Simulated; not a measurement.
# GaSiGeP: the cost of one run

Method: DFT PBE+D3(BJ), scalar-relativistic, plane waves, PAW.

16 further runs of the same task are left out: 16 set aside as unsound or not needed.

### Step 1. The starting structure

Symmetry: P3m1, No. 156, trigonal system. The conventional cell has a = 3.901 Å, b = 3.901 Å, c = 18.485 Å, α = 90.00°, β = 90.00°, γ = 120.00°. Ga (site symmetry 3m) has 3 P at 2.29 Å as nearest neighbours. Around P (site symmetry 3m) lie 3 Ga at 2.29 Å. Si (site symmetry 3m) has 3 Ge at 2.33 Å as nearest neighbours. Around Ge (site symmetry 3m) lie 3 Si at 2.33 Å.

Structure file:

```
CELL_PARAMETERS angstrom
3.90093 0.00000 0.00000
-1.95046 3.37830 0.00000
0.00000 0.00000 18.48481
ATOMIC_POSITIONS crystal
Ga 0.33333 0.66667 0.26491
P 0.66667 0.33333 0.24344
Si 0.00000 0.00000 0.48606
Ge 0.33333 0.66667 0.45425
```

### Step 2. The scan

Atoms count from 1 in the order of the input.

The upper layer of a bilayer is slid along a line and lifted, both layers rigid.

The axes are (1) slide of the upper layer along the long diagonal of the hexagonal surface cell, from Ge4 above Ga1: 9 values from 0.00 to 6.01 Å, periodic; (2) distance between the facing planes of atoms: 6 values from 3.50 to 5.30 Å.

Nothing else is relaxed. Energies count from the two layers apart. Points are written as (first, second).

### Step 3. Grid point (0.00 Å, 4.70 Å)

input.yaml reads:

```yaml
crystal:
  lattice:
    - [3.9009298307, 0.0, 0.0]
    - [-1.9504649153, 3.3783043318, 0.0]
    - [0.0, 0.0, 18.4848148532]
  atoms:
    - { symbol: Ga, position: [0.3333333333, 0.6666666667, 0.2649096283] }
    - { symbol: P, position: [0.6666666667, 0.3333333333, 0.2434430659] }
    - { symbol: Si, position: [0.0, 1.0, 0.5509827896] }
    - { symbol: Ge, position: [0.3333333333, 0.6666666667, 0.519172386] }
basis:
  ecutwfc: 420
kpoints:
  mp_grid: { grid: [9, 9, 1] }
hamiltonian:
  xc: pbe
  pseudopotentials: { kind: paw, paw: { folder: soft_1 } }
  dispersion: d3bj
scf:
  occupations: { method: gaussian, width: 0.1 }
output:
  forces: true
  eigenvalues: true
efield:
  axis: 3
  dipole_correction: true
  ramp_width: 0.04
```

Started as:

```console
dft run input.yaml --threads 1 --pin off --max-ram 3072MiB --backend cpu --events-out ev --progress --plain --runs-dir out
```

What time and memory should one allow on 1 thread of Arm Neoverse V2, shared host?

About 7.4 s, with a peak of 0.41 GiB.
